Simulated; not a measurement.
# TiAs: other elements on the same sites, part 2 of 2

What happens to the structure of TiAs under Ti → Sn; As → Sb? Each swap replaces an element on all its sites; cell and atoms are relaxed again.

DFT PBE, scalar-relativistic, plane waves, PAW. Earlier steps stand in the parts before.

## Step 6: Second relaxation (TiSb)

File input.yaml:

```yaml
crystal:
  lattice:
    - [4.0539635997, 0.0, 0.0]
    - [-2.0269817999, 3.5108354634, 0.0]
    - [0.0, 0.0, 6.2375161667]
  atoms:
    - { symbol: Ti, position: [0.0, 0.0, 0.5] }
    - { symbol: Ti, position: [0.0, 0.0, 0.0] }
    - { symbol: Sb, position: [0.6666666667, 0.3333333333, 0.75] }
    - { symbol: Sb, position: [0.3333333333, 0.6666666667, 0.25] }
basis:
  ecutwfc: 420
kpoints:
  mp_grid: { grid: [12, 12, 8] }
hamiltonian:
  xc: pbe
scf:
  occupations: { method: gaussian, width: 0.1 }
output:
  forces: true
  stress: true
  eigenvalues: true
  write_density: true
  write_potential: true
  elf: true
  volumetric_format: npy
relax:
  adjacent_minimum: "off"
  f_tol: 0.01
  max_steps: 60
  cell: { stress_tol: 0.1 }
```

On the command line:

```sh
$ dft run input.yaml --threads 1 --pin off --max-ram 2560MiB --backend cpu --events-out ev --progress --plain --runs-dir out
```

What it wrote, cut to the lines that bear on the results:

```text
Warning: RAYON_NUM_THREADS=1 ignored (pool sized by the plan → 1); use --threads N
[...]
Pseudopotentials: kind: paw
Pseudopotential: Ti, paw, valence charge 12, recommended cutoff 420 eV (normal), Ti.paw
Pseudopotential: Sb, paw, valence charge 15, recommended cutoff 420 eV (normal), Sb.paw
Functional definition: PBE
[...]
Crystal: 4 atoms, lattice volume = 88.777 Å³
Basis set: ecut = 420 eV, 1725 PW (Γ), exchange–correlation on 60×60×90 points (8 copies of the dense FFT grid, shifted against one another)
Bands: 33, of which v1, the nominal top of the filled ones, is band 27 counted from 1 (26 counted from 0)
Symmetry: 24 space group operations
Space group: P63/mmc (ITA 194), of the structure as read, at distance tolerance 4.5e-5 Å
k-points: 95 of 1152
[...]
SCF iter   1: F=—  HF=-17970.194046 eV  |F-HF|=—  |Δ(HF+E_count)|=         —  Δρ=1.96e-3  dr2=2.82e-3  ethr=1.77e-3  ⟨swp⟩=5.9  Hψ=13574  notcnv=0
[...]
  atom   3  Sb     0.00000000    -0.00000000     0.00000000
  atom   4  Sb    -0.00000000     0.00000000     0.00000000
[...]
--- Stress (GPa, compression-positive) ---
        0.030039       0.000000       0.000000
        0.000000       0.030039       0.000000
        0.000000       0.000000       0.009111
  P = ⅓ Tr σ = 0.0231 GPa (0.231 kbar)
--- Band table (eV; the first three rows and the last of 95) ---
[...]
--- Relaxed structure (1 steps of the walk, 1 accepted, 1 SCFs on fresh bases) ---
  F+E_penalty+E_count = -17970.19400475 eV   max|allowed force component| = 6.939e-17 eV/Å   (the final SCF, on the basis selected at the relaxed cell)
  cell:  # Å, volume = 88.7773 Å³
    - [4.053963599724475, 2.8867530920015182e-11, 0.0]
    - [-2.0269817998872375, 3.5108354633643706, 0.0]
    - [0.0, 0.0, 6.2375161667]
  atoms:
    - { symbol: Ti, position: [0.0, 0.0, 0.49999999999999994] }
    - { symbol: Ti, position: [0.0, 0.0, 0.0] }
    - { symbol: Sb, position: [0.6666666666666669, 0.3333333333333333, 0.7499999999999999] }
    - { symbol: Sb, position: [0.3333333333333333, 0.6666666666666667, 0.24999999999999997] }
```

Run time: 18 s. Hardware: 1 thread of Intel Xeon 6975P-C (Granite Rapids), shared host; peak memory 0.58 GiB.

Relaxation path:

```csv
step,E - E(step 1) (eV/cell),largest force component (eV/Å),pressure (GPa),volume (Å³)
1,0.0000,0.0000,0.02,88.78
2,0.0000,0.0000,0.02,88.78
```

Step 1 is the start. Step 2 repeats the geometry before it on a plane-wave basis chosen anew for that cell, so its energy need not be comparable with the rows above.

|  | before | after | change |
| --- | --- | --- | --- |
| a (Å) | 4.054 | 4.054 | 0.0 % |
| b (Å) | 4.054 | 4.054 | 0.0 % |
| c (Å) | 6.238 | 6.238 | 0.0 % |
| volume (Å³/atom) | 22.19 | 22.19 | 0.0 % |
| shortest distance (Å) | 2.812 | 2.812 | 0.0 % |
| space group (0.01 Å) | P6_3/mmc | P6_3/mmc | same |

The run keeps the 24 symmetry operations of the start, so it could not have lowered the symmetry.

## Step 7: The crystals compared

```tsv
swap	formula	volume (Å³/atom)	a (Å)	b (Å)	c (Å)	gap (eV)	space group	ΔH_f (eV/atom)
none	TiAs	17.78	3.667	3.667	6.108	metal	P6_3/mmc (194)	-0.916
Ti → Sn	SnAs	24.90	4.029	4.029	7.085	metal	P6_3/mmc (194)	-0.023
As → Sb	TiSb	22.19	4.054	4.054	6.238	metal	P6_3/mmc (194)	-0.469
```

Lengths are those of the computed cell. ΔH_f is taken against the elements in their standard states, computed with the same functional; temperature and zero-point motion are left out.

## Step 8: Results

This closing draws on all 2 parts.

```
      quantity                                                value
Ti → Sn (SnAs)  24.90 Å³/atom, gap none (metal), ΔH_f -0.02 eV/atom
As → Sb (TiSb)  22.19 Å³/atom, gap none (metal), ΔH_f -0.47 eV/atom
```

What this shows: The volume per atom runs from +24.8 % (TiSb) to +40.1 % (SnAs) against the relaxed parent. All of them are metals at this level. TiAs has the lowest formation energy in this structure (-0.92 eV/atom). A negative value alone does not show stability: other structures and competing compounds were not computed. The runs treat Sb without spin-orbit coupling.
